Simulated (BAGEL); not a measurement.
# BBr2F (SMILES FB(Br)Br) at HF/3-21G (density fitting with cc-pvqz-jkfit)

Aim: the vertical ionisation energy of BBr2F at HF/3-21G (density fitting with cc-pvqz-jkfit), from 2 runs. 

The calculation is run with BAGEL 1.2.2.

6 further runs of the same task are left out: 6 set aside as unsound or not needed.

## 1. The molecule

BBr2F has 4 atoms, charge 0, and is taken as a singlet. SMILES: `FB(Br)Br`. Geometry: relaxed at PBE0-D4/def2-TZVP.

Bond lengths: F1–B2 1.307 Å, B2–Br3 1.901 Å, B2–Br4 1.901 Å. Angles: F1–B2–Br3 119.1°, F1–B2–Br4 119.1°, Br3–B2–Br4 121.7°.

## 2. The energy at HF/3-21G (density fitting with cc-pvqz-jkfit)

Contents of input.json:

```json
{ "bagel" : [

{
  "title" : "molecule",
  "basis" : "3-21g",
  "df_basis" : "cc-pvqz-jkfit",
  "angstrom" : true,
  "geometry" : [
    { "atom" : "F", "xyz" : [       1.316550,       0.465960,       0.364370 ] },
    { "atom" : "B", "xyz" : [       0.123960,       0.043770,       0.034160 ] },
    { "atom" : "Br", "xyz" : [      -0.483040,      -1.629420,       0.701450 ] },
    { "atom" : "Br", "xyz" : [      -0.957470,       1.119690,      -1.099980 ] }
  ]
},

{
  "title" : "hf",
  "charge" : 0
},

{
  "title" : "print",
  "file" : "orbitals.molden",
  "orbitals" : true
}

]}
```

Run with:

```
$ BAGEL_NUM_THREADS=1 BAGEL input.json > input.out
```

The log of the run:

```text
* using 1 threads per process

  ===============================================================
  ===============================================================

  *** Geometry ***

  { "atom" : "F", "xyz" : [      2.487919,      0.880537,      0.688560 ] },
  { "atom" : "B", "xyz" : [      0.234250,      0.082713,      0.064553 ] },
  { "atom" : "Br", "xyz" : [     -0.912813,     -3.079158,      1.325548 ] },
  { "atom" : "Br", "xyz" : [     -1.809356,      2.115907,     -2.078661 ] },

  Number of auxiliary basis functions:      648

  Since a DF basis is specified, we compute 2- and 3-index integrals:
    o Being stored without compression. Storage requirement is 0.020 GB

  Number of basis functions:       62
  Number of electrons      :       84

    * METHOD: MOLECULE                             0.33

  *** RHF ***

  === Nuclear Repulsion ===
   430.6630164203

      * DIIS with orbital gradients will be used.

  === RHF iteration (3-21g) ===
      0      -5243.55205293          0.01702973           0.13
      1      -5243.63225066          0.01020372           0.13
      2      -5243.65954680          0.00081908           0.13
      3      -5243.65994791          0.00027446           0.13
      4      -5243.65999424          0.00003238           0.13
      5      -5243.65999540          0.00000692           0.12
      6      -5243.65999546          0.00000163           0.12
      7      -5243.65999547          0.00000038           0.12
      8      -5243.65999547          0.00000017           0.12
      9      -5243.65999547          0.00000003           0.12
     10      -5243.65999547          0.00000001           0.12
     11      -5243.65999547          0.00000000           0.12
    * SCF iteration converged.

    * Permanent dipole moment:
           (    0.050907,     0.018203,     0.014309) a.u.

    * METHOD: HF                                   1.70

    * METHOD: PRINT                                0.01

  ===============================================================
```

Run time: 2.2 s. Hardware: 1 thread of Arm Neoverse V2, shared host; peak memory 0.13 GiB.

## 3. The doublet cation

Contents of input.json:

```json
{ "bagel" : [

{
  "title" : "molecule",
  "basis" : "3-21g",
  "df_basis" : "cc-pvqz-jkfit",
  "angstrom" : "true",
  "geometry" : [
    { "atom" : "F", "xyz" : [    1.316550,    0.465960,    0.364370 ] },
    { "atom" : "B", "xyz" : [    0.123960,    0.043770,    0.034160 ] },
    { "atom" : "Br", "xyz" : [   -0.483040,   -1.629420,    0.701450 ] },
    { "atom" : "Br", "xyz" : [   -0.957470,    1.119690,   -1.099980 ] }
  ]
},
{
  "title" : "uhf",
  "charge" : 1,
  "nopen" : 1
},
{
  "title" : "print",
  "file" : "orbitals.molden",
  "orbitals" : "true"
}

]}
```

Run with:

```
$ BAGEL_NUM_THREADS=1 BAGEL input.json > input.out
```

The log of the run:

```text
* using 1 threads per process

  ===============================================================
  ===============================================================

  *** Geometry ***

  { "atom" : "F", "xyz" : [      2.487919,      0.880537,      0.688560 ] },
  { "atom" : "B", "xyz" : [      0.234250,      0.082713,      0.064553 ] },
  { "atom" : "Br", "xyz" : [     -0.912813,     -3.079158,      1.325548 ] },
  { "atom" : "Br", "xyz" : [     -1.809356,      2.115907,     -2.078661 ] },

  Number of auxiliary basis functions:      648

  Since a DF basis is specified, we compute 2- and 3-index integrals:
    o Being stored without compression. Storage requirement is 0.020 GB

  Number of basis functions:       62
  Number of electrons      :       84

    * METHOD: MOLECULE                             0.34

  *** Open-shell HF ***

  === Nuclear Repulsion ===
   430.6630164203

      * DIIS with orbital gradients will be used.

  === UHF iteration (3-21g) ===
      0      -5243.12962640          0.03553403           0.25
      1      -5243.22524917          0.02326427           0.23
      2      -5243.24792141          0.01455107           0.23
      3      -5243.26080315          0.00058439           0.23
      4      -5243.26099420          0.00026435           0.24
      5      -5243.26106362          0.00013427           0.24
      6      -5243.26109920          0.00008662           0.24
      7      -5243.26111840          0.00003287           0.23
      8      -5243.26112038          0.00001159           0.23
      9      -5243.26112060          0.00000400           0.24
     10      -5243.26112063          0.00000154           0.25
     11      -5243.26112065          0.00000077           0.25
     12      -5243.26112065          0.00000062           0.23
     13      -5243.26112065          0.00000065           0.26
     14      -5243.26112065          0.00000061           0.26
     15      -5243.26112065          0.00000038           0.26
     16      -5243.26112065          0.00000018           0.26
     17      -5243.26112065          0.00000006           0.26
     18      -5243.26112065          0.00000003           0.26
     19      -5243.26112065          0.00000001           0.25
     20      -5243.26112065          0.00000001           0.24
     21      -5243.26112065          0.00000001           0.24
    * SCF iteration converged.

    * S^2 (UHF) is 0.7756

    * Permanent dipole moment:
           (    0.292600,     0.103834,     0.081167) a.u.

    * METHOD: UHF                                  5.58

    * METHOD: PRINT                                0.01

  ===============================================================
```

Wall time 6.3 s (1 thread of Arm Neoverse V2, shared host); peak memory 0.13 GiB.

## 4. Results

Level: HF/3-21G (density fitting with cc-pvqz-jkfit).

```
                                          quantity           value
                       singlet BBr2F: total energy  -5243.66000 Eh
                      singlet BBr2F: dipole moment          0.14 D
                        singlet BBr2F: HOMO energy       -11.44 eV
                        singlet BBr2F: LUMO energy         2.56 eV
                      singlet BBr2F: HOMO–LUMO gap        14.00 eV
                      doublet cation: total energy  -5243.26112 Eh
                              doublet cation: ⟨S²⟩           0.776
vertical ionisation energy (to the doublet cation)       10.854 eV
```

What this shows: The vertical ionisation energy comes to 10.85 eV (250 kcal/mol). −ε(HOMO) before ionisation, 11.44 eV, is 0.59 eV above this ionisation energy.
